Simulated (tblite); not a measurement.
**GaNH4S2 (SMILES [NH2][Ga]([SH])[SH]) at GFN1-xTB**

What is the energy difference between two shapes of GaNH4S2 at GFN1-xTB? Input form: a Python script.

The calculation is run with tblite 0.8.0.

23 further runs of the same task are left out: 23 set aside as unsound or not needed.

## 1. The structure to begin with

GaNH4S2 has 8 atoms, charge 0, and is taken as a singlet. SMILES: `[NH2][Ga]([SH])[SH]`. Geometry: optimised at GFN1-xTB. This is one conformer, not always the lowest.

Bond lengths: N1–Ga2 1.864 Å, Ga2–S3 2.204 Å, Ga2–S4 2.204 Å, N1–H5 1.012 Å, N1–H6 1.012 Å, S3–H7 1.323 Å, S4–H8 1.323 Å. Angles: N1–Ga2–S3 117.7°, N1–Ga2–S4 117.7°, S3–Ga2–S4 123.1°, Ga2–N1–H5 117.9°, Ga2–N1–H6 117.9°, Ga2–S3–H7 96.7°, Ga2–S4–H8 96.7°, H5–N1–H6 107.2°.

## 2. Vibrational wavenumbers at GFN1-xTB

input.xyz

```xyz
8

N     -0.683351     1.669926    -0.475705
Ga     0.009557    -0.006342    -0.047450
S      2.097275    -0.105192     0.650516
S     -1.407999    -1.681388     0.153044
H     -0.045622     2.367595    -0.836590
H     -1.518577     1.705205    -1.045640
H      2.086220    -1.384869     0.987411
H     -0.537503    -2.564935     0.614314
```

xtb_job.py

```python
"""GFN1-xTB harmonic vibrations"""
import json
import numpy as np
from tblite.interface import Calculator
from tblite.interface import symbols_to_numbers
from ase.data import atomic_masses

symbols = list(map(str, np.loadtxt("input.xyz", skiprows=2, usecols=0, dtype=str, ndmin=1)))
numbers = np.array(symbols_to_numbers(symbols))
positions = np.loadtxt("input.xyz", skiprows=2, usecols=(1, 2, 3), ndmin=2) / 0.5291772

calc = Calculator("GFN1-xTB", numbers, positions, charge=0, uhf=0)
calc.set("verbosity", 0)
calc.set("accuracy", 0.01)
result = calc.singlepoint()
h = 0.005  # bohr
n = positions.size
H, D = np.zeros((n, n)), np.zeros((n, 3))
for a in range(n):
    g, d = [], []
    for sign in (1, -1):
        x = positions.ravel().copy()
        x[a] += sign * h
        calc.update(x.reshape(-1, 3))
        y = calc.singlepoint()
        g.append(y.get('gradient').ravel())
        d.append(y.get('dipole'))
    H[a], D[a] = (g[0] - g[1]) / (2 * h), (d[0] - d[1]) / (2 * h)
mass = np.repeat(atomic_masses[numbers], 3)
H = (H + H.T) / 2 / np.sqrt(np.outer(mass, mass))
# project out translations and rotations
com = positions - atomic_masses[numbers] @ positions / atomic_masses[numbers].sum()
T = [np.tile(v, len(numbers)) for v in np.eye(3)] + [np.cross(com, v).ravel() for v in np.eye(3)]
U, sv, _ = np.linalg.svd((np.array(T) * np.sqrt(mass)).T)
Q = U[:, (sv > 1e-3 * sv.max()).sum():]
w, V = np.linalg.eigh(Q.T @ H @ Q)
freq = np.sign(w) * np.sqrt(np.abs(w)) * 5140.487
inten = (((Q @ V).T / np.sqrt(mass)) @ D) ** 2
inten = inten.sum(axis=1) * 974.88
print(f"E = {result.get('energy'):.8f} Eh, max gradient {np.abs(result.get('gradient')).max():.2e} Eh/bohr")
print("mode   frequency/cm^-1   IR/(km/mol)")
for i, (v, s) in enumerate(zip(freq, inten), 1):
    print(f"{i:4d} {v:14.2f} {s:14.3f}")
zpe = freq[freq > 0].sum() / 2 / 219474.63
print(f"imaginary modes: {(freq < -10).sum()}, zero-point energy {zpe:.6f} Eh = {zpe * 627.5095:.4f} kcal/mol")
out = {k: np.asarray(result.get(k)).tolist() for k in ("energy", "gradient", "charges", "dipole", "orbital-energies", "orbital-occupations")}
out.update(symbols=symbols, positions=(positions * 0.529177210903).tolist(), frequencies=freq.tolist(), intensities=inten.tolist(), zpe=zpe)
json.dump(out, open("results.json", "w"))
```

Started as:

```console
python xtb_job.py
```

Log:

```text
E = -14.16683749 Eh, max gradient 2.94e-05 Eh/bohr
mode   frequency/cm^-1   IR/(km/mol)
   1         111.60         29.360
   2         114.89         12.115
   3         132.58          1.387
   4         195.52          3.409
   5         227.04         51.240
   6         259.49         57.011
   7         374.49         31.019
   8         449.12         82.736
   9         469.19        307.648
  10         576.07        115.548
  11         585.33         12.778
  12         642.44          5.094
  13         683.06        185.072
  14        1514.00         57.574
  15        2599.48         28.898
  16        2599.97        476.885
  17        3413.74          1.972
  18        3473.12          8.569
imaginary modes: 0, zero-point energy 0.041966 Eh = 26.3343 kcal/mol
```

Wall time 0.88 s (1 thread of Intel Xeon at 2.70GHz, shared host).

## 3. The distorted shape: energy and gradient at GFN1-xTB

calc.py

```python
"""GFN1-xTB energy and gradient"""
import json
import numpy as np
from tblite.interface import Calculator

symbols = ["N", "Ga", "S", "S", "H", "H", "H", "H"]
numbers = np.array([7, 31, 16, 16, 1, 1, 1, 1])
positions = np.array([
    [-0.951047, 2.394592, -0.885697],
    [-0.007400, 0.015000, 0.005000],
    [2.100100, -0.105300, 0.626000],
    [-1.404300, -1.680600, 0.129800],
    [-0.352947, 3.178492, -1.081497],
    [-1.862747, 2.499392, -1.295897],
    [2.022300, -1.396200, 0.984900],
    [-0.487600, -2.525800, 0.626600],
]) / 0.5291772  # angstrom to bohr

tb = Calculator("GFN1-xTB", numbers, positions, charge=0, uhf=0)
tb.set("verbosity", 0)
tb.set("accuracy", 0.1)
tb.add("spin-polarization", 1.0)
sp = tb.singlepoint()

print(f"Energy: {sp.get('energy'):.8f} Eh")
eps = np.atleast_2d(sp.get("orbital-energies")) * 27.211386
occ = np.atleast_2d(sp.get("orbital-occupations"))
filled = occ.sum(axis=0) if eps.shape[0] == 1 else occ[0]
homo = np.nonzero(filled > 0.5)[0].max()
print(f"HOMO {eps[0, homo]:.4f} eV")
if homo + 1 < eps.shape[1]:
    print(f"LUMO {eps[0, homo + 1]:.4f} eV, gap {eps[0, homo + 1] - eps[0, homo]:.4f} eV")
mu = sp.get("dipole") * 2.541746
print(f"dipole: {np.linalg.norm(mu):.4f} D, components " + " ".join(f"{c:.4f}" for c in mu))
q = sp.get("charges")
g = sp.get("gradient")
print("atom     charge      dE/dx        dE/dy        dE/dz   (Eh/bohr)")
for i, s in enumerate(symbols):
    print(f"{s:<2}{i + 1:<3} {q[i]:9.4f} {g[i, 0]:12.7f} {g[i, 1]:12.7f} {g[i, 2]:12.7f}")
print(f"gradient norm {np.linalg.norm(g):.6f} Eh/bohr")
out = {k: np.asarray(sp.get(k)).tolist() for k in ("energy", "gradient", "charges", "dipole", "orbital-energies", "orbital-occupations")}
out.update(symbols=symbols, positions=(positions * 0.529177210903).tolist())
json.dump(out, open("results.json", "w"))
```

Started as:

```console
python calc.py
```

Log:

```text
Energy: -14.08883042 Eh
HOMO -8.9821 eV
LUMO -7.9425 eV, gap 1.0396 eV
dipole: 3.7060 D, components 1.4004 -3.3493 0.7452
atom     charge      dE/dx        dE/dy        dE/dz   (Eh/bohr)
N 1     -0.6460   -0.0133065    0.0393020   -0.0310591
Ga2      0.3535    0.0165461   -0.0437587    0.0221842
S 3     -0.1757   -0.0021463    0.0051314   -0.0030604
S 4     -0.1757   -0.0017343    0.0053468   -0.0029916
H 5      0.1853   -0.0037293    0.0029523    0.0047588
H 6      0.1853   -0.0008617    0.0042148    0.0051794
H 7      0.1367    0.0009299   -0.0073300    0.0022600
H 8      0.1367    0.0043020   -0.0058587    0.0027287
gradient norm 0.075223 Eh/bohr
```

It took 0.28 s on 1 thread of Intel Xeon at 2.70GHz, shared host.

## 4. Summary of results

Level: GFN1-xTB.

```
                                 quantity         value
                first shape: total energy  -14.16684 Eh
               first shape: dipole moment        1.88 D
                 first shape: HOMO energy     -10.45 eV
                 first shape: LUMO energy      -5.52 eV
               first shape: HOMO–LUMO gap       4.94 eV
    first shape: largest force on an atom    0.002 eV/Å
  first shape: lowest harmonic wavenumber      112 cm⁻¹
 first shape: highest harmonic wavenumber     3473 cm⁻¹
           first shape: zero-point energy  110.2 kJ/mol
            distorted shape: total energy  -14.08883 Eh
           distorted shape: dipole moment        3.71 D
             distorted shape: HOMO energy      -8.98 eV
             distorted shape: LUMO energy      -7.94 eV
           distorted shape: HOMO–LUMO gap       1.04 eV
distorted shape: largest force on an atom    2.665 eV/Å
   energy change with the atoms displaced      2.123 eV
```

What this shows: With the atoms displaced the energy rises by 2.12 eV (205 kJ/mol). All 18 modes (first shape) are real, so the shape is a minimum at this level.
